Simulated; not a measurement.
**CAM-B3LYP/STO-3G run of GaCl (SMILES [Cl][Ga])**

What is the electronic atomisation energy of GaCl at CAM-B3LYP/STO-3G? 

Program for the calculation: unnamed code.

45 further runs of the same task are left out: 20 that didn't finish, 25 set aside as unsound or not needed.

### Step 1. The structure to begin with

GaCl: 2 atoms, total charge 0, spin state singlet. As SMILES, `[Cl][Ga]`. The coordinates come from a PBE0-D4/def2-TZVP relaxation.

Bond lengths: Cl1–Ga2 2.216 Å.

### Step 2. A single-point energy at CAM-B3LYP/STO-3G

run.yaml

```yaml
crystal:
  periodic: [false, false, false]
  atoms:
    - {symbol: Cl, position_ang: [-0.000000, 0.000000, -0.023560]}
    - {symbol: Ga, position_ang: [0.000000, -0.000000, 2.192160]}
basis:
  gaussian: {orbitals: STO-3G}
hamiltonian: {xc: {name: CAM-B3LYP}}
accuracy: high
```

Command:

```console
$ dft run run.yaml --threads 1 --pin off --max-ram 3480MiB --events-out events.jsonl --progress --plain --runs-dir runs
```

The program printed:

```text
Warning: RAYON_NUM_THREADS=1 ignored (pool sized by the plan → 1); use --threads N
Functional definition: CAM-B3LYP
  name "CAM-B3LYP"
  parameter alpha = 0.19
  parameter beta = 0.46
  parameter omega = 0.33/bohr
  parameter ac = 0.81
  exchange = (1 - alpha - beta)*b88_x + beta*b88_x_sr(omega) + alpha*exact_x + beta*exact_x_lr(omega)
  correlation = (1 - ac)*vwn5_c + ac*lyp_c
370 factors; integrals over basis functions are off by at most 8.0e-9 eV
117 factors; integrals over basis functions are off by at most 1.1e-9 eV
mean field evaluation 1: about -63850.6676 eV, gradient 1.1e2 eV
mean field evaluation 2: about -63963.8558 eV, gradient 8.3e1 eV
mean field evaluation 4: about -64145.2170 eV, gradient 1.6e1 eV
mean field evaluation 8: about -64072.9551 eV, gradient 1.6e2 eV
mean field evaluation 16: about -64148.6522 eV, gradient 3.5e-1 eV
mean field evaluation 32: about -64148.6764 eV, gradient 7.3e-1 eV
mean field evaluation 64: about -64148.6868 eV, gradient 5.7e-5 eV
mean field evaluation 96: about -64148.5796 eV, gradient 2.4e0 eV
mean field evaluation 128: about -64148.6575 eV, gradient 7.5e-1 eV
mean field evaluation 160: about -64148.6619 eV, gradient 8.2e-1 eV
mean field evaluation 192: about -64148.6357 eV, gradient 3.1e0 eV
mean field evaluation 224: about -64148.6795 eV, gradient 3.3e-2 eV
mean field evaluation 256: about -64147.2433 eV, gradient 1.9e1 eV
mean field evaluation 288: about -64148.6834 eV, gradient 4.6e-1 eV
mean field evaluation 320: about -64148.6858 eV, gradient 7.4e-2 eV
mean field -64148.68680196 eV, -2357.4207584305 hartree, gradient 2.2e-8 eV, S^2 0.000000; 16 other end points of the search recorded, 0 dependent functions left out
reference -64148.68681374 eV, -2357.4207588634 hartree; 24, 24 occupied and 3, 3 virtual orbitals, 370 factors
Total energy: -64148.68681374 eV, -2357.4207588634 hartree
```

Wall time 17 s (1 thread of Arm Neoverse V2, shared host).

### Step 3. The Cl atom

input.yaml

```yaml
crystal:
  periodic: [false, false, false]
  atoms:
    - symbol: Cl
      position_ang: [0.000000, 0.000000, 0.000000]
basis:
  gaussian:
    orbitals: STO-3G
magnetization:
  spin_polarized: true
  initial_magnetization: 1
hamiltonian:
  xc: {name: CAM-B3LYP}
accuracy: high
```

Run the same way, it converges to -455.11187 Eh (log not shown).

### Step 4. The Ga atom, same level

run.yaml

```yaml
crystal:
  periodic: [false, false, false]
  atoms:
    - symbol: Ga
      position_ang: [0.000000, 0.000000, 0.000000]
basis:
  gaussian:
    orbitals: STO-3G
magnetization:
  spin_polarized: true
  initial_magnetization: 1
hamiltonian:
  xc: {name: CAM-B3LYP}
accuracy: high
```

Run the same way, it converges to -1902.17170 Eh (log not shown).

### Step 5. Summary of results

At CAM-B3LYP/STO-3G:

```
                     quantity           value
       molecule: total energy  -2357.42076 Eh
        Cl atom: total energy   -455.11187 Eh
                Cl atom: ⟨S²⟩           0.750
        Ga atom: total energy  -1902.17170 Eh
                Ga atom: ⟨S²⟩           1.649
electronic atomisation energy        3.733 eV
```

What this shows: Taking the molecule apart into free atoms costs 3.73 eV (360 kJ/mol), before zero-point energy and without spin-orbit coupling. In a minimal basis such a difference can be off by several eV, whatever the method. ⟨S²⟩ (Ga atom) is 1.65 where a pure doublet has 0.75: the reference is spin-contaminated.
